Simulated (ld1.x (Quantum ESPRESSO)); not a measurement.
# A TM potential for dysprosium, from input to tests, part 2 of 2

Do these settings give a usable potential? It is generated, then checked for transferability, scattering, ghosts and hardness.

ld1.x (Quantum ESPRESSO) 7.5; PBE, scalar-relativistic. Step numbers count through all parts.

### 3 Transferability test

File Dy.test.in:

```
 &input
   title='Dy', zed=66., rel=1, dft='PBE', iswitch=2,
   config='[Xe] 4f10 5d0 6s0 6p0'
 /
 &test
   file_pseudo='Dy.UPF', nconf=8,
   configts(1)='4f10 5s2 5p6 5d0 6s0 6p0',
   configts(2)='4f10 5s2 5p6 5d0 6s2 6p0',
   configts(3)='4f10 5s2 5p6 5d0 6s1 6p0',
   configts(4)='4f9 5s2 5p6 5d0 6s0 6p0',
   configts(5)='4f10 5s2 5p6 5d0 6s1.5 6p0',
   configts(6)='4f10 5s2 5p6 5d0 6s0 6p2',
   configts(7)='4f10 5s2 5p6 5d1 6s0 6p0',
   configts(8)='4f10 5s2 5p6 5d0 6s0 6p1'
 /
```

Run with:

```console
ld1.x < Dy.test.in > Dy.test.out
```

Dy.test.out, the pseudopotential blocks, each with the warnings that came before it:

```text
     ---------------------- Testing the pseudopotential ----------------------

     Dy
     scalar relativistic calculation

     atomic number is 66.00   valence charge is 20.00
     dft =PBE   lsd =0 sic =0 latt =0  beta=0.20 tr2=1.0E-14
     mesh =1265 r(mesh) = 100.51885 xmin = -7.00 dx = 0.01250

     n l     nl             e AE (Ry)        e PS (Ry)    De AE-PS (Ry)
     4 3     4F   1(10.00)       -1.25505       -1.25505       -0.00000
     1 0     5S   1( 2.00)       -4.63290       -4.63293        0.00003
     2 1     5P   1( 6.00)       -2.89505       -2.89507        0.00002
     3 2     5D   1( 0.00)       -0.99648       -0.99648        0.00000
     2 0     6S   1( 0.00)       -1.06688       -1.15443        0.08755  !
     3 1     6P   1( 0.00)       -0.74504       -0.74832        0.00328

     eps = 9.5E-16  iter =  6

     Etot =  -24313.202567 Ry,  -12156.601283 Ha, -330797.972961 eV
     Etotps =  -394.276996 Ry,    -197.138498 Ha,   -5364.411816 eV

     Ekin =     306.946611 Ry,     153.473305 Ha,    4176.221391 eV
     Encl =    -666.397723 Ry,    -333.198862 Ha,   -9066.802921 eV
     Ehrt =     253.620599 Ry,     126.810299 Ha,    3450.684037 eV
     Ecxc =    -148.715070 Ry,     -74.357535 Ha,   -2023.371599 eV
     (Ecc =    -106.569630 Ry,     -53.284815 Ha,   -1449.953677 eV)
     Epseu=    -139.731413 Ry,     -69.865706 Ha,   -1901.142724 eV

     ---------------------- End of pseudopotential test ----------------------

     Warning: n=3, l=1 expected 1 nodes, found 0
     ---------------------- Testing the pseudopotential ----------------------

     Dy
     scalar relativistic calculation

     atomic number is 66.00   valence charge is 20.00
     dft =PBE   lsd =0 sic =0 latt =0  beta=0.20 tr2=1.0E-14
     mesh =1265 r(mesh) = 100.51885 xmin = -7.00 dx = 0.01250

     n l     nl             e AE (Ry)        e PS (Ry)    De AE-PS (Ry)
     4 3     4F   1(10.00)       -0.22844       -0.14400       -0.08444  !
     1 0     5S   1( 2.00)       -3.59539       -3.53332       -0.06207  !
     2 1     5P   1( 6.00)       -1.86308       -1.80698       -0.05610  !
     3 2     5D   1( 0.00)       -0.08603       -0.05669       -0.02935  !
     2 0     6S   1( 2.00)       -0.27532       -0.28072        0.00539  !
     3 1     6P   1( 0.00)       -0.08520       -0.08520        0.00000

     eps = 9.4E-15  iter = 18

     Etot =  -24314.518395 Ry,  -12157.259197 Ha, -330815.875713 eV
     Etotps =  -395.656840 Ry,    -197.828420 Ha,   -5383.185552 eV
     dEtot_ae =      -1.315828 Ry
     dEtot_ps =      -1.379844 Ry,   Delta E=       0.064016 Ry

     Ekin =     303.686747 Ry,     151.843373 Ha,    4131.868685 eV
     Encl =    -688.739860 Ry,    -344.369930 Ha,   -9370.783178 eV
     Ehrt =     274.454207 Ry,     137.227104 Ha,    3734.139723 eV
     Ecxc =    -149.499588 Ry,     -74.749794 Ha,   -2034.045513 eV
     (Ecc =    -106.569630 Ry,     -53.284815 Ha,   -1449.953677 eV)
     Epseu=    -135.558347 Ry,     -67.779173 Ha,   -1844.365269 eV

     ---------------------- End of pseudopotential test ----------------------

     ---------------------- Testing the pseudopotential ----------------------

     Dy
     scalar relativistic calculation

     atomic number is 66.00   valence charge is 20.00
     dft =PBE   lsd =0 sic =0 latt =0  beta=0.20 tr2=1.0E-14
     mesh =1265 r(mesh) = 100.51885 xmin = -7.00 dx = 0.01250

     n l     nl             e AE (Ry)        e PS (Ry)    De AE-PS (Ry)
     4 3     4F   1(10.00)       -0.70108       -0.63354       -0.06754  !
     1 0     5S   1( 2.00)       -4.07295       -4.02548       -0.04747  !
     2 1     5P   1( 6.00)       -2.33947       -2.29738       -0.04209  !
     3 2     5D   1( 0.00)       -0.50446       -0.47848       -0.02598  !
     2 0     6S   1( 1.00)       -0.65008       -0.67599        0.02591  !
     3 1     6P   1( 0.00)       -0.39881       -0.13146       -0.26735  !

     eps = 6.5E-15  iter = 16

     Etot =  -24314.060091 Ry,  -12157.030046 Ha, -330809.640177 eV
     Etotps =  -395.184319 Ry,    -197.592160 Ha,   -5376.756575 eV
     dEtot_ae =      -0.857525 Ry
     dEtot_ps =      -0.907323 Ry,   Delta E=       0.049798 Ry

     Ekin =     304.650027 Ry,     152.325013 Ha,    4144.974774 eV
     Encl =    -678.934966 Ry,    -339.467483 Ha,   -9237.380801 eV
     Ehrt =     264.954658 Ry,     132.477329 Ha,    3604.891766 eV
     Ecxc =    -149.194624 Ry,     -74.597312 Ha,   -2029.896274 eV
     (Ecc =    -106.569630 Ry,     -53.284815 Ha,   -1449.953677 eV)
     Epseu=    -136.659413 Ry,     -68.329707 Ha,   -1859.346040 eV

     ---------------------- End of pseudopotential test ----------------------

     Warning: n=2, l=0 expected 1 nodes, found 2
     ---------------------- Testing the pseudopotential ----------------------

     Dy
     scalar relativistic calculation

     atomic number is 66.00   valence charge is 20.00
     dft =PBE   lsd =0 sic =0 latt =0  beta=0.20 tr2=1.0E-14
     mesh =1265 r(mesh) = 100.51885 xmin = -7.00 dx = 0.01250

     n l     nl             e AE (Ry)        e PS (Ry)    De AE-PS (Ry)
     4 3     4F   1( 9.00)       -2.54933       -2.54919       -0.00014
     1 0     5S   1( 2.00)       -5.75513       -5.75552        0.00039
     2 1     5P   1( 6.00)       -3.94152       -3.93813       -0.00338
     3 2     5D   1( 0.00)       -1.82714       -1.81962       -0.00752  !
     2 0     6S   1( 0.00)       -1.69822       -2.15708        0.45886  !
     3 1     6P   1( 0.00)       -1.28231       -1.29239        0.01008  !

     eps = 1.3E-15  iter = 16

     Etot =  -24311.316641 Ry,  -12155.658320 Ha, -330772.313629 eV
     Etotps =  -392.393171 Ry,    -196.196586 Ha,   -5338.781073 eV
     dEtot_ae =       1.885926 Ry
     dEtot_ps =       1.883825 Ry,   Delta E=       0.002101 Ry

     Ekin =     293.206796 Ry,     146.603398 Ha,    3989.281688 eV
     Encl =    -639.529628 Ry,    -319.764814 Ha,   -8701.243858 eV
     Ehrt =     232.525493 Ry,     116.262747 Ha,    3163.670507 eV
     Ecxc =    -147.080277 Ry,     -73.540139 Ha,   -2001.129120 eV
     (Ecc =    -106.569630 Ry,     -53.284815 Ha,   -1449.953677 eV)
     Epseu=    -131.515556 Ry,     -65.757778 Ha,   -1789.360291 eV

     ---------------------- End of pseudopotential test ----------------------

     ---------------------- Testing the pseudopotential ----------------------

     Dy
     scalar relativistic calculation

     atomic number is 66.00   valence charge is 20.00
     dft =PBE   lsd =0 sic =0 latt =0  beta=0.20 tr2=1.0E-14
     mesh =1265 r(mesh) = 100.51885 xmin = -7.00 dx = 0.01250

     n l     nl             e AE (Ry)        e PS (Ry)    De AE-PS (Ry)
     4 3     4F   1(10.00)       -0.45344       -0.37437       -0.07906  !
     1 0     5S   1( 2.00)       -3.82265       -3.76574       -0.05691  !
     2 1     5P   1( 6.00)       -2.09004       -2.03911       -0.05093  !
     3 2     5D   1( 0.00)       -0.28451       -0.25481       -0.02970  !
     2 0     6S   1( 1.50)       -0.45642       -0.46965        0.01323  !
     3 1     6P   1( 0.00)       -0.23513       -0.07054       -0.16459  !

     eps = 9.9E-15  iter = 19

     Etot =  -24314.336114 Ry,  -12157.168057 Ha, -330813.395658 eV
     Etotps =  -395.469979 Ry,    -197.734989 Ha,   -5380.643173 eV
     dEtot_ae =      -1.133547 Ry
     dEtot_ps =      -1.192983 Ry,   Delta E=       0.059435 Ry

     Ekin =     304.076107 Ry,     152.038054 Ha,    4137.166198 eV
     Encl =    -684.131547 Ry,    -342.065773 Ha,   -9308.083884 eV
     Ehrt =     269.918586 Ry,     134.959293 Ha,    3672.429447 eV
     Ecxc =    -149.358962 Ry,     -74.679481 Ha,   -2032.132197 eV
     (Ecc =    -106.569630 Ry,     -53.284815 Ha,   -1449.953677 eV)
     Epseu=    -135.974163 Ry,     -67.987082 Ha,   -1850.022738 eV

     ---------------------- End of pseudopotential test ----------------------

     ---------------------- Testing the pseudopotential ----------------------

     Dy
     scalar relativistic calculation

     atomic number is 66.00   valence charge is 20.00
     dft =PBE   lsd =0 sic =0 latt =0  beta=0.20 tr2=1.0E-14
     mesh =1265 r(mesh) = 100.51885 xmin = -7.00 dx = 0.01250

     n l     nl             e AE (Ry)        e PS (Ry)    De AE-PS (Ry)
     4 3     4F   1(10.00)       -0.42959       -0.42573       -0.00387
     1 0     5S   1( 2.00)       -3.80383       -3.80014       -0.00369
     2 1     5P   1( 6.00)       -2.06884       -2.06520       -0.00364
     3 2     5D   1( 0.00)       -0.23050       -0.22804       -0.00247
     2 0     6S   1( 0.00)       -0.38337       -0.43100        0.04764  !
     3 1     6P   1( 2.00)       -0.16922       -0.16896       -0.00026

     eps = 3.2E-15  iter = 16

     Etot =  -24314.113652 Ry,  -12157.056826 Ha, -330810.368913 eV
     Etotps =  -395.190368 Ry,    -197.595184 Ha,   -5376.838869 eV
     dEtot_ae =      -0.911086 Ry
     dEtot_ps =      -0.913372 Ry,   Delta E=       0.002286 Ry

     Ekin =     306.855125 Ry,     153.427563 Ha,    4174.976665 eV
     Encl =    -683.011932 Ry,    -341.505966 Ha,   -9292.850740 eV
     Ehrt =     269.267313 Ry,     134.633656 Ha,    3663.568427 eV
     Ecxc =    -149.150949 Ry,     -74.575474 Ha,   -2029.302039 eV
     (Ecc =    -106.569630 Ry,     -53.284815 Ha,   -1449.953677 eV)
     Epseu=    -139.149925 Ry,     -69.574963 Ha,   -1893.231183 eV

     ---------------------- End of pseudopotential test ----------------------

     ---------------------- Testing the pseudopotential ----------------------

     Dy
     scalar relativistic calculation

     atomic number is 66.00   valence charge is 20.00
     dft =PBE   lsd =0 sic =0 latt =0  beta=0.20 tr2=1.0E-14
     mesh =1265 r(mesh) = 100.51885 xmin = -7.00 dx = 0.01250

     n l     nl             e AE (Ry)        e PS (Ry)    De AE-PS (Ry)
     4 3     4F   1(10.00)       -0.58215       -0.58510        0.00296
     1 0     5S   1( 2.00)       -3.94604       -3.94669        0.00065
     2 1     5P   1( 6.00)       -2.22026       -2.22007       -0.00018
     3 2     5D   1( 1.00)       -0.42812       -0.42786       -0.00026
     2 0     6S   1( 0.00)       -0.59718       -0.64498        0.04780  !
     3 1     6P   1( 0.00)       -0.36237       -0.36358        0.00120

     eps = 5.6E-15  iter = 13

     Etot =  -24313.902377 Ry,  -12156.951188 Ha, -330807.494363 eV
     Etotps =  -394.976845 Ry,    -197.488423 Ha,   -5373.933747 eV
     dEtot_ae =      -0.699810 Ry
     dEtot_ps =      -0.699849 Ry,   Delta E=       0.000039 Ry

     Ekin =     306.736419 Ry,     153.368210 Ha,    4173.361593 eV
     Encl =    -679.811417 Ry,    -339.905708 Ha,   -9249.305517 eV
     Ehrt =     266.166798 Ry,     133.083399 Ha,    3621.383777 eV
     Ecxc =    -149.125223 Ry,     -74.562611 Ha,   -2028.952014 eV
     (Ecc =    -106.569630 Ry,     -53.284815 Ha,   -1449.953677 eV)
     Epseu=    -138.943424 Ry,     -69.471712 Ha,   -1890.421585 eV

     ---------------------- End of pseudopotential test ----------------------

     ---------------------- Testing the pseudopotential ----------------------

     Dy
     scalar relativistic calculation

     atomic number is 66.00   valence charge is 20.00
     dft =PBE   lsd =0 sic =0 latt =0  beta=0.20 tr2=1.0E-14
     mesh =1265 r(mesh) = 100.51885 xmin = -7.00 dx = 0.01250

     n l     nl             e AE (Ry)        e PS (Ry)    De AE-PS (Ry)
     4 3     4F   1(10.00)       -0.80020       -0.79761       -0.00259
     1 0     5S   1( 2.00)       -4.17548       -4.17308       -0.00241
     2 1     5P   1( 6.00)       -2.43991       -2.43756       -0.00235
     3 2     5D   1( 0.00)       -0.58012       -0.57851       -0.00161
     2 0     6S   1( 0.00)       -0.70716       -0.76748        0.06032  !
     3 1     6P   1( 1.00)       -0.45169       -0.45246        0.00076

     eps = 5.1E-15  iter = 15

     Etot =  -24313.806579 Ry,  -12156.903289 Ha, -330806.190960 eV
     Etotps =  -394.882971 Ry,    -197.441486 Ha,   -5372.656524 eV
     dEtot_ae =      -0.604012 Ry
     dEtot_ps =      -0.605975 Ry,   Delta E=       0.001963 Ry

     Ekin =     306.857041 Ry,     153.428521 Ha,    4175.002733 eV
     Encl =    -675.567176 Ry,    -337.783588 Ha,   -9191.559682 eV
     Ehrt =     262.077634 Ry,     131.038817 Ha,    3565.747863 eV
     Ecxc =    -148.930813 Ry,     -74.465406 Ha,   -2026.306932 eV
     (Ecc =    -106.569630 Ry,     -53.284815 Ha,   -1449.953677 eV)
     Epseu=    -139.319658 Ry,     -69.659829 Ha,   -1895.540506 eV

     ---------------------- End of pseudopotential test ----------------------
```

The tests as a table, with energies relative to 4f10 5s2 5p6 5d0 6s0 6p0. A star marks tests that logged a warning.

| valence configuration | charge | ΔE all-electron (eV) | error AE − PS (meV) |
| --- | --- | --- | --- |
| 4f10 5s2 5p6 5d0 6s2 6p0 * | 0 | -17.903 | +871 |
| 4f10 5s2 5p6 5d0 6s1 6p0 | +1 | -11.667 | +678 |
| 4f9 5s2 5p6 5d0 6s0 6p0 * | +3 | 25.659 | +29 |
| 4f10 5s2 5p6 5d0 6s1.5 6p0 | +0.5 | -15.423 | +809 |
| 4f10 5s2 5p6 5d0 6s0 6p2 | 0 | -12.396 | +31 |
| 4f10 5s2 5p6 5d1 6s0 6p0 | +1 | -9.521 | +0.5 |
| 4f10 5s2 5p6 5d0 6s0 6p1 | +1 | -8.218 | +27 |

### 4 Does it scatter like the atom?

Taken from the files of the generation run. The phase is arctan(r·u′/u) with u = r·R, unwrapped, with energies in Ry. A pole is an energy at which the radial function vanishes at the test radius. The pseudo phase is shifted by a multiple of π to meet the all-electron one at the reference energy. Levels narrower than the energy grid can be missing from the poles. The last column is the largest difference on the grid between −1 and +1 Ry.

| channel | radius (bohr) | reference (Ry) | poles AE | poles PS | window around the reference with phases within 0.05 rad (Ry) | largest difference near zero (rad) |
| --- | --- | --- | --- | --- | --- | --- |
| s | 3.25 | -4.63 | -4.62, 0.51 | -4.62, -0.67, 0.92 | below -1.7 | 3.087 |
| p | 3.25 | -2.90 | -2.83, 1.63 | -2.83, 1.50 | below -0.5 | 0.057 |
| d | 3.25 | -1.00 | -0.56, 3.66 | -0.56, 3.62 | the whole range | 0.002 |
| f | 3.25 | -1.26 | -1.24, 1.88 | -1.24, 1.95 | below 3.1 | 0.040 |

Phases (rad) along the scan:

```
E (Ry)    s AE     s PS    p AE    p PS
 -7.00   1.438    1.438   1.440   1.440
 -6.48   1.430    1.430   1.434   1.434
 -5.96   1.421    1.421   1.426   1.426
 -5.44   1.409    1.409   1.416   1.416
 -4.92   1.387    1.387   1.404   1.404
 -4.40  -1.735   -1.735   1.388   1.388
 -3.88  -1.767   -1.767   1.364   1.364
 -3.36  -1.797   -1.797   1.311   1.311
 -2.84  -1.839   -1.840  -1.561  -1.561
 -2.32  -1.913   -1.917  -1.792  -1.792
 -1.80  -2.081   -2.108  -1.873  -1.874
 -1.28  -2.748   -3.155  -2.008  -2.011
 -0.76  -4.184   -4.604  -2.395  -2.415
 -0.24  -4.550   -6.906  -3.730  -3.787
  0.28  -4.676   -7.718  -4.400  -4.422
  0.80  -4.750   -7.837  -4.587  -4.601
  1.32  -4.811   -7.905  -4.676  -4.689
  1.84  -4.881   -7.966  -4.734  -4.751
  2.36  -4.995   -8.043  -4.785  -4.810
  2.88  -5.293   -8.185  -4.840  -4.888
  3.40  -6.599   -8.657  -4.921  -5.051
  3.92  -7.453  -10.194  -5.092  -5.864
  4.44  -7.651  -10.689  -5.790  -7.418
  4.96  -7.735  -10.828  -7.261  -7.678
```

### 5 Plane-wave convergence, by spherical Bessel functions

This step uses the generator's waves and projectors in a separate script. Basis: spherical Bessel functions vanishing at 20 bohr, q² up to the cutoff; potential fixed at the reference.

All-electron valence levels (Ry): 5s -4.6329, 6s -1.0669, 5p -2.8950, 6p -0.7450, 5d -0.9965, 4f -1.2550. The lowest levels of each channel (Ry) by cutoff; the last column sums, over occupied levels, occupation times the distance from the level at 400 Ry. A positive value at high cutoff is not a bound level.

```
cutoff (Ry)     s #1     s #2     p #1     p #2     d #1     f #1  Σ f·Δε (mRy)
          8  -4.2828  -1.0755  -2.7586  -0.7208  -0.9315  -0.2915       11154.1
         15  -4.4247  -1.0783  -2.8427  -0.7446  -0.9931  -0.2937       10344.2
         25  -4.5875  -1.0840  -2.8690  -0.7460  -0.9964  -0.2948        9849.8
         40  -4.6130  -1.0921  -2.8923  -0.7478  -0.9965  -0.2956        9651.0
         55  -4.6239  -1.1287  -2.8932  -0.7479  -0.9965  -0.2965        9614.5
         90  -4.6317  -1.1536  -2.8950  -0.7483  -0.9965  -0.3086        9466.7
        120  -4.6326  -1.1542  -2.8950  -0.7483  -0.9965  -0.8342        4208.6
        180  -4.6329  -1.1544  -2.8951  -0.7483  -0.9965  -1.2413         137.5
        230  -4.6329  -1.1544  -2.8951  -0.7483  -0.9965  -1.2546           4.8
        260  -4.6329  -1.1544  -2.8951  -0.7483  -0.9965  -1.2546           4.4
        400  -4.6329  -1.1544  -2.8951  -0.7483  -0.9965  -1.2550           0.0
```

The sum stays within 10 mRy from 230 Ry and within 1 mRy only somewhere over 300 Ry. The sum leaves out empty levels, which can need more. Ghost test: no level below the all-electron spectrum of its channel (s, p, d, f tested).

### 6 What came out

The summary covers parts 1 to 2.

| quantity | value |
| --- | --- |
| cutoffs for 10 and 1 mRy, occupied levels | 230 Ry and over 300 Ry |
| bound ghosts | none below the valence levels; a pole at negative energy in s is suspect |
| largest test error (AE − PS) | +871 meV, for 4f10 5s2 5p6 5d0 6s2 6p0 (one of 2 tests with a warning) |
| largest phase difference near zero energy, channels read | 3.087 rad |

In words: By total energies transferability is poor: the largest error is 871 meV on 17.9 eV, for 4f10 5s2 5p6 5d0 6s2 6p0. By its cutoff, 230 Ry for the looser tolerance, it is very hard. The tighter tolerance needs over 300 Ry, and converged work needs a cutoff nearer that. The slowest occupied level is 4f: taken alone it needs 230 Ry to come within 1 mRy, against 100 Ry for 5s. The ghost test, which looks below the valence levels, finds nothing, but the pseudo curve has an extra pole at negative energy (s at -0.67 Ry): a spurious bound state among the atom's levels is likely, and the file can't be cleared. Near zero energy the largest phase difference among the channels read is 3.09 rad, in the s channel. A step near π is an extra or missing state, not a misfit of shape. The pseudo curves have a pole with no partner nearby in the atom's: s at -0.67 Ry. These are tests on the free atom; a crystal test is still owed.

The calculation behind this took 1.9 s (wall time) on one thread of Arm Neoverse V2. The machine was shared, so the time is rough.
